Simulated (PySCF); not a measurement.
# CH3AuOSi (Au(CO)(SiH3)): the cost of one run

Method: levels as typed in each script, gas phase, geometry from GFN2-xTB; program: PySCF 2.14.0.

**1. Where the work starts**

7 atoms, charge 0, spin multiplicity 1.

Bond lengths: Au1–C2 2.064 Å, Au1–Si4 2.348 Å, C2–O3 1.146 Å, Si4–H5 1.468 Å, Si4–H6 1.468 Å, Si4–H7 1.468 Å. Angles: C2–Au1–Si4 154.7°, Au1–C2–O3 127.1°, Au1–Si4–H5 113.1°, Au1–Si4–H6 113.1°, Au1–Si4–H7 113.6°, H5–Si4–H6 105.5°, H5–Si4–H7 105.4°, H6–Si4–H7 105.4°.

Coordinates:

| atom | x (Å) | y (Å) | z (Å) |
| --- | --- | --- | --- |
| Au1 | 0.0559 | 0.2234 | 0.0000 |
| C2 | 2.1059 | -0.0190 | 0.0001 |
| O3 | 2.6858 | -1.0078 | 0.0000 |
| Si4 | -2.1696 | -0.5251 | 0.0001 |
| H5 | -2.9059 | -0.1413 | -1.2110 |
| H6 | -2.9552 | 0.0053 | 1.1216 |
| H7 | -2.2992 | -1.9848 | 0.0886 |

**2. Localised orbitals (B3LYP/def2-tzvp)**

Input file input.py:

```python
import numpy as np
from pyscf import gto, scf, dft, lo
from pyscf.data.elements import chemcore

def solve(mol, dm0=None, hcore=None):
    mf = (dft.UKS if mol.spin else dft.RKS)(mol, xc='b3lyp')
    mf.grids.level = 3
    mf = mf.density_fit(auxbasis='def2-universal-jkfit')
    mf.conv_tol, mf.max_cycle = 1e-8, 80
    if hcore is not None:
        mf.get_hcore = lambda *args: hcore
    mf.kernel(dm0)
    if not mf.converged:
        mf = mf.newton().run(mf.mo_coeff, mf.mo_occ, max_cycle=30)
    assert mf.converged, 'SCF not converged'
    return mf

mol = gto.M(atom='''
Au     0.05586     0.22340    -0.00001
C      2.10589    -0.01895     0.00009
O      2.68581    -1.00783     0.00003
Si    -2.16960    -0.52510     0.00009
H     -2.90594    -0.14127    -1.21099
H     -2.95521     0.00528     1.12159
H     -2.29924    -1.98483     0.08859
''', basis='def2-tzvp', ecp={'Au': 'def2-tzvp'}, charge=0, spin=0, verbose=4)
mf = solve(mol)
occ_all = mf.mo_coeff[:, mf.mo_occ > 0]
occ = occ_all[:, chemcore(mol):]
bo = lo.Boys(mol, occ)
loc = bo.kernel()
for _ in range(5):
    new, stable = bo.stability(return_status=True)
    if stable:
        break
    loc = bo.kernel(new)
fock, s = mf.get_fock(), mf.get_ovlp()
ortho = lo.orth_ao(mol, 'meta_lowdin')
labels = mol.ao_labels(fmt=None)
vir = loc[:, :0]
both = np.hstack([loc, vir])
p = (ortho.T @ s @ both) ** 2
pop = np.array([p[[l[0] == a for l in labels]].sum(0) for a in range(mol.natm)])
spd = np.array([[p[[l[0] == a and l[2][-1] == k for l in labels]].sum(0) for k in 'spd'] for a in range(mol.natm)])
eps = np.einsum('pi,pq,qi->i', both, fock, both)
for i in np.argsort(eps):
    top = np.argsort(-pop[:, i])[:3]
    print('%3d %s %9.4f Eh ' % (i + 1, 'occ' if i < loc.shape[1] else 'vir', eps[i]), '  '.join('%s%d %.3f' % (mol.atom_symbol(a), a + 1, pop[a, i]) for a in top))
np.savez('result.npz', c=both, nocc=loc.shape[1], pop=pop, spd=spd, eps=eps, e=mf.e_tot)
```

Started as:

```
OMP_NUM_THREADS=1 python input.py
```

Q: Estimate wall time and peak memory on 1 thread of Arm Neoverse V1, shared host.

About 22 s, with a peak of 0.6 GiB.
